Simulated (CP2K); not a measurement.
# SnNH3Cl (SMILES [NH2][SnH][Cl]) at MNDO

Aim: the energy change on altering one bond length of SnNH3Cl at MNDO, from 2 runs. 

The results are computed with CP2K 2026.2.

1 further run of the same task is left out (it didn't finish).

**1. Starting point**

SnNH3Cl: 6 atoms, total charge 0, spin state doublet. As SMILES, `[NH2][SnH][Cl]`. Geometry: relaxed at PBE0-D4/def2-TZVP. This is one conformer, not always the lowest.

Bond lengths: N1–Sn2 2.035 Å, Sn2–Cl3 2.353 Å, N1–H4 1.013 Å, N1–H5 1.013 Å, Sn2–H6 1.740 Å. Angles: N1–Sn2–Cl3 100.9°, N1–Sn2–H6 106.1°, Cl3–Sn2–H6 106.1°, Sn2–N1–H4 113.9°, Sn2–N1–H5 115.6°, H4–N1–H5 108.4°.

**2. Energy and gradient at MNDO**

Contents of mol.inp:

```
&GLOBAL
  PROJECT_NAME mol
  RUN_TYPE ENERGY_FORCE
  PRINT_LEVEL MEDIUM
&END GLOBAL

&FORCE_EVAL
  METHOD Quickstep
  &DFT
    MULTIPLICITY 2
    LSD T
    # Quickstep
    &QS
      METHOD MNDO
      EPS_DEFAULT 1.0E-10
      &SE
        &COULOMB
          CUTOFF [angstrom] 50
          RC_RANGE [angstrom] 0
        &END COULOMB
        &EXCHANGE
          CUTOFF [angstrom] 50
          RC_RANGE [angstrom] 0
        &END EXCHANGE
      &END SE
    &END QS
    # no periodic images
    &POISSON
      PERIODIC NONE
      POISSON_SOLVER ANALYTIC
    &END POISSON
    &SCF
      SCF_GUESS ATOMIC
      EPS_SCF 1.0E-07
      MAX_SCF 150
      &DIAGONALIZATION
        ALGORITHM STANDARD
      &END DIAGONALIZATION
      &MIXING
        METHOD DIRECT_P_MIXING
        ALPHA 0.4
      &END MIXING
    &END SCF
    &PRINT
      &MOMENTS
        PERIODIC F
        REFERENCE COM
        MAX_MOMENT 1
      &END MOMENTS
      &MO ON
        ENERGIES T
        OCCUPATION_NUMBERS T
        NDIGITS 6
        &EACH
          QS_SCF 0
        &END EACH
        ADD_LAST NUMERIC
      &END MO
      &HIRSHFELD OFF
      &END HIRSHFELD
    &END PRINT
  &END DFT
  # atoms, cell and kinds
  &SUBSYS
    &CELL
      ABC 20 17.5 19.7
      PERIODIC NONE
    &END CELL
    &COORD
      SCALED T
      N    0.45117750   0.50362857   0.44572843
      Sn   0.48304250   0.46612571   0.53798223
      Cl   0.59903750   0.45817714   0.51942893
      H    0.47200750   0.47559429   0.40600761
      H    0.40096250   0.50473143   0.43904315
      H    0.47118250   0.54182286   0.59399239
    &END COORD
  &END SUBSYS
  &PRINT
    &FORCES ON
    &END FORCES
  &END PRINT
&END FORCE_EVAL
```

The run is started by

```sh
$ OMP_NUM_THREADS=1 cp2k.psmp -i mol.inp > mol.out 2>&1
```

Output, shortened:

```text
CP2K| version string:                                       CP2K version 2026.2
[...]
 GLOBAL| Method name                                                        CP2K
[...]
 GLOBAL| Run type                                                   ENERGY_FORCE
[...]
                             - Atoms:                                          6
[...]
                             - Spherical basis functions:                     15
[...]
 Number of electrons:                                                         10
[...]
     1 P_Mix/Diag. 0.40E+00    0.0     0.47956563       -22.3335968727 -2.23E+01
[...]
    30 DIIS/Diag.  0.45E-07    0.0     0.00000009       -25.7296514372 -6.75E-14
  *** SCF run converged in    30 steps ***
  Core-core repulsion energy [eV]:                            716.00465289547594
  Core Hamiltonian energy [eV]:                             -1146.41066444981698
  Two-electron integral energy [eV]:                         -539.46682039857103
  Electronic energy [eV]:                                   -1416.14407464910255
  Total energy [eV]:                                         -700.13942175362672
  Atomic reference energy [eV]:                               699.79302389135455
  Heat of formation [kcal/mol]:                                -7.98812510469246
[...]
 SE_DIPOLE| Moment [Debye]          4.48868908      -0.09982323       1.97016828
 SE_DIPOLE| Derivative [a.u.]       0.00000000       0.00000000       0.00000000
 ENERGY| Total FORCE_EVAL ( QS ) energy [hartree]            -25.729651437221378
 FORCES| Atomic forces [hartree/bohr]
 FORCES|   Atom     x               y               z               |f|
 FORCES|      1 -5.18419807E-03 -1.56025131E-02 -3.27366848E-03   1.67639861E-02
 FORCES|      2  5.90560741E-03  2.49603460E-02  1.93560913E-02   3.21333680E-02
 FORCES|      3 -1.37922677E-02  2.51286839E-03  3.11032798E-03   1.43601983E-02
 FORCES|      4 -6.87557052E-03  1.06242657E-02  4.08854769E-03   1.32990494E-02
 FORCES|      5  1.22244127E-02  2.06432435E-03 -2.21488446E-03   1.25937848E-02
 FORCES|      6  7.72201611E-03 -2.45592914E-02 -2.10664140E-02   3.32653292E-02
 FORCES| Sum    -6.93889390E-18 -6.93889390E-17  2.77555756E-17
 FORCES| Total atomic force                                       7.50556133E-17
[...]
```

It took 0.3 s on 1 thread of Arm Neoverse V1, shared host.

**3. The distorted shape**

Contents of molecule.inp:

```
&GLOBAL
  PROJECT_NAME molecule
  RUN_TYPE ENERGY_FORCE
  PRINT_LEVEL MEDIUM
&END GLOBAL

&FORCE_EVAL
  METHOD QUICKSTEP
  &DFT
    MULTIPLICITY 2
    UKS T
    ! Quickstep
    &QS
      METHOD MNDO
      EPS_DEFAULT 1.0E-10
      &SE
        &COULOMB
          CUTOFF [angstrom] 50
          RC_RANGE [angstrom] 0
        &END COULOMB
        &EXCHANGE
          CUTOFF [angstrom] 50
          RC_RANGE [angstrom] 0
        &END EXCHANGE
      &END SE
    &END QS
    &POISSON
      PERIODIC NONE
      POISSON_SOLVER ANALYTIC
    &END POISSON
    &SCF
      SCF_GUESS ATOMIC
      EPS_SCF 1.0E-07
      MAX_SCF 150
      &DIAGONALIZATION
        ALGORITHM STANDARD
      &END DIAGONALIZATION
      &MIXING
        METHOD DIRECT_P_MIXING
        ALPHA 0.4
      &END MIXING
    &END SCF
    ! extra output
    &PRINT
      &MOMENTS
        PERIODIC F
        REFERENCE COM
        MAX_MOMENT 1
      &END MOMENTS
      &MO ON
        ENERGIES T
        OCCUPATION_NUMBERS T
        NDIGITS 6
        &EACH
          QS_SCF 0
        &END EACH
        ADD_LAST NUMERIC
      &END MO
      &HIRSHFELD OFF
      &END HIRSHFELD
    &END PRINT
  &END DFT
  &SUBSYS
    &CELL
      ABC 20.2 17.5 20.3
      PERIODIC NONE
    &END CELL
    &COORD
      SCALED T
      N    0.44613960   0.51675486   0.43166495
      Sn   0.48873168   0.46612571   0.55252717
      Cl   0.60357822   0.45817714   0.53452224
      H    0.46676337   0.48872057   0.39311815
      H    0.39642178   0.51785771   0.42517727
      H    0.47698911   0.54182286   0.60688185
    &END COORD
  &END SUBSYS
  ! extra output
  &PRINT
    &FORCES ON
    &END FORCES
  &END PRINT
&END FORCE_EVAL
```

The run is started by

```sh
$ OMP_NUM_THREADS=1 cp2k.psmp molecule.inp > molecule.out
```

Output, shortened:

```text
CP2K| version string:                                       CP2K version 2026.2
[...]
 GLOBAL| Method name                                                        CP2K
[...]
 GLOBAL| Run type                                                   ENERGY_FORCE
[...]
                             - Atoms:                                          6
[...]
                             - Spherical basis functions:                     15
[...]
 Number of electrons:                                                         10
[...]
     1 P_Mix/Diag. 0.40E+00    0.0     0.48876716       -22.4360572286 -2.24E+01
[...]
    34 DIIS/Diag.  0.93E-07    0.0     0.00000009       -25.6999379171 -7.11E-14
  *** SCF run converged in    34 steps ***
  Core-core repulsion energy [eV]:                            651.66047788042169
  Core Hamiltonian energy [eV]:                             -1137.76343797833215
  Two-electron integral energy [eV]:                         -426.45583130551518
  Electronic energy [eV]:                                   -1350.99135363108985
  Total energy [eV]:                                         -699.33087575066816
  Atomic reference energy [eV]:                               699.79302389135455
  Heat of formation [kcal/mol]:                                10.65739014810534
[...]
 SE_DIPOLE| Moment [Debye]          4.55622450       0.23938553       2.25347190
 SE_DIPOLE| Derivative [a.u.]       0.00000000       0.00000000       0.00000000
 ENERGY| Total FORCE_EVAL ( QS ) energy [hartree]            -25.699937917055760
 FORCES| Atomic forces [hartree/bohr]
 FORCES|   Atom     x               y               z               |f|
 FORCES|      1  6.76596001E-04 -1.60517773E-02  1.33004012E-02   2.08570853E-02
 FORCES|      2  6.45044916E-04  3.06368125E-02  9.40861010E-03   3.20554567E-02
 FORCES|      3 -1.76146389E-02  5.41238120E-03  5.03775248E-03   1.91036207E-02
 FORCES|      4 -9.06520004E-03  9.28003834E-03  5.41252172E-03   1.40567548E-02
 FORCES|      5  1.31267079E-02  1.00834265E-03 -4.89518586E-03   1.40459980E-02
 FORCES|      6  1.22314901E-02 -3.02857974E-02 -2.82640996E-02   4.31937287E-02
 FORCES| Sum    -1.80411242E-16 -5.55111512E-17 -1.94289029E-16
 FORCES| Total atomic force                                       2.70883611E-16
[...]
```

Run time: 0.32 s. Hardware: 1 thread of Arm Neoverse V1, shared host.

**4. What came out**

At MNDO:

| quantity | value |
| --- | --- |
| first shape: total energy | -25.72965 Eh |
| first shape: dipole moment | 4.90 D |
| first shape: HOMO energy (highest over α and β) | -10.09 eV |
| first shape: heat of formation at this unrelaxed shape | -8.0 kcal/mol |
| first shape: largest force on an atom | 1.711 eV/Å |
| distorted shape: total energy | -25.69994 Eh |
| distorted shape: dipole moment | 5.09 D |
| distorted shape: HOMO energy (highest over α and β) | -10.00 eV |
| distorted shape: heat of formation at this unrelaxed shape | 10.7 kcal/mol |
| distorted shape: largest force on an atom | 2.221 eV/Å |
| energy change with the N1–Sn2 bond stretched from 2.035 to 2.747 Å | 0.809 eV |

What this shows: With the N1–Sn2 bond stretched from 2.035 to 2.747 Å the energy rises by 0.81 eV (18.6 kcal/mol). The first shape isn't relaxed at this level, so the change isn't measured from a minimum. The largest force (first shape) is 1.71 eV/Å: the shape isn't a stationary point for this species at this level.
